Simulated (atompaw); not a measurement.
**A PAW (atompaw) potential for Ta, from input to tests**

Aim: build the potential from the settings below, then test how well it stands in for the atom: scattering, ghost states and the plane-wave cutoff that it needs.

Program: atompaw 4.2.0.5. Reference atom: PBEsol, scalar-relativistic, spherical and spin-unpolarised. All values are calculated.

**1. The atom and the settings**

Typed settings, in words:

```
element                 : tantalum (Ta, Z = 73)
type                    : PAW
frozen core             : [Xe] 4f14
valence charge          : 5
reference configuration : 5d3.5 6s1.5 6p0
partial waves           : 6s (bound): rc 2.60 bohr; 6s channel at 2.35 Ry: rc 3.00 bohr; 6p (bound, empty): rc 3.00 bohr; 6p channel at 3.55 Ry: rc 3.00 bohr; 5d (bound): rc 3.00 bohr; 5d channel at 3.1 Ry: rc 3.00 bohr
local potential         : vpsmatchnc scheme with l = 3 at 0 Ry, radius 2.35 bohr
core correction         : smooth core density matched at 2.65 bohr
augmentation charge     : gaussian compensation charge, radius 2.80 bohr; PAW radius 3.00 bohr; waves and projectors: custom rrkj gramschmidtortho
```

**2. Generation**

Input file Ta.input:

```
Ta 73
GGA-PBESOL scalarrelativistic loggrid 2001 logderivrange -2 5 176
6 6 5 4 0 0
6 0 1.5
6 1 0
5 2 3.5
0 0 0
c
c
c
c
c
v
c
c
c
c
v
c
c
v
c
2
3.00 2.80 2.35 2.65
y
2.35
n
y
3.55
n
y
3.1
n
custom rrkj gramschmidtortho gaussian
3 0 vpsmatchnc
2.60
3.00
3.00
3.00
3.00
3.00
PWSCFOUT
UPFDX 0.0125d0 UPFXMIN -7.d0 UPFZMESH 73.d0
END
```

Started as:

```sh
$ atompaw < Ta.input > Ta.log
```

What the program wrote to the file Ta (summary file):

```text
 Completed calculations for Ta (AE)

 Exchange-correlation type: GGA, Perdew-Burke-Ernzerhof modified (PBEsol)

 Radial integration grid is logarithmic 
 r0 =   9.3554737E-05 h =   6.8294958E-03   n =      2001 rmax =   8.0000000E+01

 Scalar relativistic calculation

 AEatom converged in  66 iterations
   nz     =  73.00
   delta  =       1.006592522355E-15

 All Electron Orbital energies:         
  n  l      occupancy      energy
  1  0      2.0000000E+00 -4.9498432E+03
  2  0      2.0000000E+00 -8.5039753E+02
  3  0      2.0000000E+00 -1.9474386E+02
  4  0      2.0000000E+00 -3.9628591E+01
  5  0      2.0000000E+00 -5.3016167E+00
  6  0      1.5000000E+00 -3.8311285E-01
  2  1      6.0000000E+00 -7.4526668E+02
  3  1      6.0000000E+00 -1.6348131E+02
  4  1      6.0000000E+00 -2.9373254E+01
  5  1      6.0000000E+00 -2.8357935E+00
  6  1      0.0000000E+00 -9.2745126E-02
  3  2      1.0000000E+01 -1.2700195E+02
  4  2      1.0000000E+01 -1.6252374E+01
  5  2      3.5000000E+00 -2.2828537E-01
  4  3      1.4000000E+01 -1.7511354E+00

 Total energy
   Total                    :   -31199.74587189496378

 ---
 Completed calculations for Ta (SC)

 Exchange-correlation type: GGA, Perdew-Burke-Ernzerhof modified (PBEsol)

 Radial integration grid is logarithmic 
 r0 =   9.3554737E-05 h =   6.8294958E-03   n =      2001 rmax =   8.0000000E+01

 Scalar relativistic calculation

 SCatom converged in   2 iterations
   nz     =  73.00
   delta  =       9.122076224763E-17

 Valence Electron Orbital energies:         
  n  l      occupancy      energy
   6  0      1.5000000E+00 -3.8311285E-01
   6  1      0.0000000E+00 -9.2745126E-02
   5  2      3.5000000E+00 -2.2828537E-01

 Total energy
   Total                    :   -31199.74587189486556
   Valence                  :     -626.02047961666767

 PAW parameters: 
       lmax =            2
         rc =    3.0157205243774672     
        irc =         1521
   rc_shape =    2.8166313959580673     
    rc_vloc =    2.3583642982860913     
    rc_core =    2.6668654622231638     
   Vloc: VPS match (norm-conservation) with l= 3;e=   0.0000E+00
   Projector type: RRKJ pseudization + Gram-Schmidt ortho.
   Gaussian compensation charge shape with gausstol =   1.0000E-04

 Number of basis functions     6
 No.   n  nodes  l      Energy         Cp coeff         Occ
  1    6    5    0   -0.3831128E+00  0.1000000E+01  0.1500000E+01
  2  999    6    0    0.2350000E+01  0.7744723E-01  0.0000000E+00
  3    6    4    1   -0.9274513E-01  0.1000000E+01  0.0000000E+00
  4  999    5    1    0.3550000E+01  0.2694083E+00  0.0000000E+00
  5    5    2    2   -0.2282854E+00  0.1000000E+01  0.3500000E+01
  6  999    3    2    0.3100000E+01 -0.1347730E+01  0.0000000E+00

 Eigenvalues of overlap operator (in the basis of projectors):
    1        3.12944349E-01
    2        7.62377424E-01
    3        8.50852371E-01
    4        4.30268461E+00
    5        3.70528725E+01
    6        5.47979932E+03

 Orbital leakage outside PAW augmentation regions
   orb  is_core?  %out_of_sphere
   1 0    T           0.00
   2 0    T           0.00
   3 0    T           0.00
   4 0    T           0.00
   5 0    T           0.03
   6 0    F          55.55
   2 1    T           0.00
   3 1    T          -0.00
   4 1    T           0.00
   5 1    T           0.36
   6 1    F          86.60
   3 2    T           0.00
   4 2    T           0.00
   5 2    F          21.79
   4 3    T           0.02

 Summary of PAW energies
   Total valence energy     :   -626.02046908768091
   Smooth energy            :     10.05388695039184
   One center               :   -636.07435603807278
   Smooth kinetic           :      4.55887921080959
   Vloc energy              :     -0.56645712971952
   Smooth exch-corr         :     -2.71361613352616
   One-center xc            :   -618.23255477581813
```

Wall time 70 s (1 thread of AMD EPYC 7R43, shared host).

All-electron and pseudo partial waves u(r) = r·R(r), from the program's wave files:

| r (bohr) | 5d AE | 5d PS | 6s AE | 6s PS |
| --- | --- | --- | --- | --- |
| 0.115 | 0.1927 | 0.0004 | -0.0789 | 0.0144 |
| 0.231 | -0.0443 | 0.0034 | 0.0034 | 0.0295 |
| 0.346 | -0.2707 | 0.0110 | 0.1752 | 0.0458 |
| 0.462 | -0.2632 | 0.0255 | 0.0989 | 0.0639 |
| 0.577 | -0.1167 | 0.0476 | -0.0724 | 0.0842 |
| 0.692 | 0.0696 | 0.0783 | -0.2122 | 0.1070 |
| 0.808 | 0.2466 | 0.1176 | -0.2804 | 0.1328 |
| 0.923 | 0.3918 | 0.1640 | -0.2795 | 0.1612 |
| 1.038 | 0.5032 | 0.2163 | -0.2287 | 0.1924 |
| 1.154 | 0.5839 | 0.2728 | -0.1461 | 0.2264 |
| 1.269 | 0.6375 | 0.3302 | -0.0488 | 0.2623 |
| 1.385 | 0.6702 | 0.3867 | 0.0536 | 0.3001 |
| 1.500 | 0.6862 | 0.4390 | 0.1520 | 0.3387 |
| 1.615 | 0.6899 | 0.4853 | 0.2428 | 0.3775 |
| 1.731 | 0.6845 | 0.5239 | 0.3243 | 0.4162 |
| 1.846 | 0.6724 | 0.5529 | 0.3941 | 0.4532 |
| 1.962 | 0.6557 | 0.5722 | 0.4534 | 0.4884 |
| 2.077 | 0.6359 | 0.5815 | 0.5016 | 0.5204 |
| 2.192 | 0.6142 | 0.5818 | 0.5401 | 0.5488 |
| 2.308 | 0.5910 | 0.5740 | 0.5699 | 0.5731 |
| 2.423 | 0.5675 | 0.5599 | 0.5916 | 0.5923 |
| 2.538 | 0.5438 | 0.5413 | 0.6063 | 0.6063 |
| 2.654 | 0.5200 | 0.5196 | 0.6149 | 0.6149 |
| 2.769 | 0.4967 | 0.4968 | 0.6182 | 0.6182 |
| 2.885 | 0.4738 | 0.4738 | 0.6169 | 0.6169 |
| 3.000 | 0.4516 | 0.4516 | 0.6118 | 0.6118 |

**3. Scattering by logarithmic derivatives**

Taken from the files of the generation run. The phase is arctan(r·u′/u) with u = r·R, unwrapped, with energies in Ry. A pole is an energy at which the radial function vanishes at the test radius. The pseudo phase is shifted by a multiple of π to meet the all-electron one at the reference energy. Levels narrower than the energy grid can be missing from the poles. The last column is the largest difference on the grid between −1 and +1 Ry.

| channel | radius (bohr) | reference (Ry) | poles AE | poles PS | window around the reference with phases within 0.05 rad (Ry) | largest difference near zero (rad) |
| --- | --- | --- | --- | --- | --- | --- |
| s | 3.02 | -0.38 | 1.20 | 1.02, 1.21 | below 1.0 | 0.004 |
| p | 3.02 | -0.09 | 2.49 | 2.46 | below 4.6 | 0.014 |
| d | 3.02 | -0.23 | 0.18, 4.80 | 0.17, 4.59 | below 1.8 | 0.011 |

Phases (rad) along the scan:

| E (Ry) | p AE | p PS | d AE | d PS |
| --- | --- | --- | --- | --- |
| -2.00 | 1.334 | 1.320 | 1.325 | 1.322 |
| -1.52 | 1.287 | 1.279 | 1.279 | 1.275 |
| -1.04 | 1.217 | 1.212 | 1.185 | 1.180 |
| -0.56 | 1.087 | 1.085 | 0.800 | 0.792 |
| -0.08 | 0.754 | 0.754 | -1.321 | -1.322 |
| 0.40 | -0.291 | -0.303 | -1.669 | -1.675 |
| 0.88 | -1.117 | -1.129 | -1.814 | -1.825 |
| 1.36 | -1.372 | -1.380 | -1.996 | -2.018 |
| 1.84 | -1.484 | -1.490 | -2.466 | -2.521 |
| 2.32 | -1.552 | -1.555 | -3.732 | -3.766 |
| 2.80 | -1.602 | -1.604 | -4.330 | -4.332 |
| 3.28 | -1.647 | -1.647 | -4.518 | -4.519 |
| 3.76 | -1.695 | -1.695 | -4.609 | -4.612 |
| 4.24 | -1.757 | -1.766 | -4.665 | -4.674 |
| 4.72 | -1.859 | -1.948 | -4.706 | -4.726 |

**4. Cutoff and ghost test in a Bessel basis**

A separate test, outside the generator: the pseudo-atom's Hamiltonian at the reference potential is diagonalised in spherical Bessel functions j_l(qr) that vanish at 20 bohr, with q² up to the cutoff.

All-electron valence levels (Ry): 6s -0.3831, 6p -0.0927, 5d -0.2283. The lowest levels of each channel (Ry) by cutoff; the last column sums, over occupied levels, occupation times the distance from the level at 400 Ry. A positive value at high cutoff is not a bound level.

| cutoff (Ry) | s #1 | s #2 | p #1 | p #2 | d #1 | f #1 | Σ f·Δε (mRy) |
| --- | --- | --- | --- | --- | --- | --- | --- |
| 8 | -20.9613 | -0.3829 | -0.0927 | 0.0480 | -0.2150 | 0.1058 | 47.0 |
| 10 | -28.8669 | -0.3830 | -0.0927 | 0.0479 | -0.2273 | 0.1058 | 3.8 |
| 12 | -35.3224 | -0.3831 | -0.0927 | 0.0479 | -0.2280 | 0.1058 | 1.1 |
| 15 | -39.9373 | -0.3831 | -2.2017 | -0.0927 | -0.2281 | 0.1058 | 0.9 |
| 18 | -43.9584 | -0.3831 | -4.2614 | -0.0927 | -0.2283 | 0.1058 | 0.2 |
| 21 | -45.3544 | -0.3831 | -6.0917 | -0.0927 | -0.2283 | 0.1058 | 0.1 |
| 400 | -47.8490 | -0.3831 | -13.3416 | -0.0927 | -0.2283 | 0.1058 | 0.0 |

The sum stays within 10 mRy from 10 Ry and within 1 mRy from 15 Ry. The sum leaves out empty levels, which can need more. Ghost test: ghost states, bound below the all-electron valence or empty levels of the same l: s at -651.0 eV, p at -181.5 eV.

**5. What came out**

| quantity | value |
| --- | --- |
| cutoffs for 10 and 1 mRy, occupied levels | 10 Ry and 15 Ry |
| bound ghosts | s at -651.02 eV, p at -181.52 eV |
| largest phase difference near zero energy, channels read | 0.014 rad |
| lowest eigenvalue of the overlap (Bessel basis) | 0.215 (s) |
| share of valence orbitals outside the PAW sphere | 6s 56 %, 6p 87 %, 5d 22 % |
| UPF file | written |

It has a bound ghost (s, p), a state that the atom doesn't have, and that rules the file out. The potential is soft on the atom: the looser tolerance needs 10 Ry. The slowest occupied level is 5d: taken alone it needs 12 Ry to come within 1 mRy, against 6 Ry or less for 6s. Near zero energy the phases of the channels with partial waves agree within 0.014 rad. All of this concerns the isolated atom, not yet a solid.
